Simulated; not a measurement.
# Hf: the cost of one run

Program: an electronic-structure code. Level of theory: DFT r2SCAN, scalar-relativistic, plane waves, PAW. These are calculated values, not measurements.

1 further run of the same task is left out (set aside as unsound or not needed).

**1. The structure to begin with**

The structure is cubic, space group Im-3m (No. 229). The conventional cell has a = 3.305 Å, b = 3.305 Å, c = 3.305 Å, α = 90.00°, β = 90.00°, γ = 90.00°. Ta (site symmetry m-3m) is surrounded by 8 Ta at 2.86 Å.

Coordinates:

```cif
data_structure
_symmetry_space_group_name_H-M 'Im-3m'
_symmetry_Int_Tables_number 229
_cell_length_a 3.3047
_cell_length_b 3.3047
_cell_length_c 3.3047
_cell_angle_alpha 90.000
_cell_angle_beta 90.000
_cell_angle_gamma 90.000
_cell_volume 36.09
loop_
_atom_site_label
_atom_site_type_symbol
_atom_site_symmetry_multiplicity
_atom_site_Wyckoff_symbol
_atom_site_fract_x
_atom_site_fract_y
_atom_site_fract_z
_atom_site_occupancy
Ta1 Ta 2 a 0.00000 0.00000 0.00000 1
```

It goes back to an entry of the Materials Project.

It is the result of an earlier relaxation at this level (volume 18.04 Å³/atom; gap on the mesh: none (metal)).

(A quick probe on a coarse mesh, which set the mesh and smearing, is not shown.)

**3. A loose first relaxation (Hf, the other end member)**

File input.yaml:

```yaml
crystal:
  lattice:
    - [-1.6861403317, 1.6861403317, 1.6861403317]
    - [1.6861403317, -1.6861403317, 1.6861403317]
    - [1.6861403317, 1.6861403317, -1.6861403317]
  atoms:
    - { symbol: Hf, position: [0.0, 0.0, 0.0] }
basis:
  ecutwfc: 500
kpoints:
  mp_grid: { grid: [8, 8, 8] }
hamiltonian:
  xc: r2scan
scf:
  occupations: { method: gaussian, width: 0.1 }
output:
  forces: true
  stress: true
  eigenvalues: true
relax:
  adjacent_minimum: "off"
  f_tol: 0.05
  max_steps: 60
  cell: { stress_tol: 0.5 }
```

Command:

```sh
> dft run input.yaml --threads 1 --pin off --max-ram 2560MiB --backend cpu --events-out ev --progress --plain --runs-dir out
```

**Question.** How long does this run take on 1 thread of Intel Xeon Platinum 8259CL at 2.50GHz (Skylake/Cascade Lake), shared host, and how much memory does it need?

About 11 s, with a peak of 0.42 GiB.
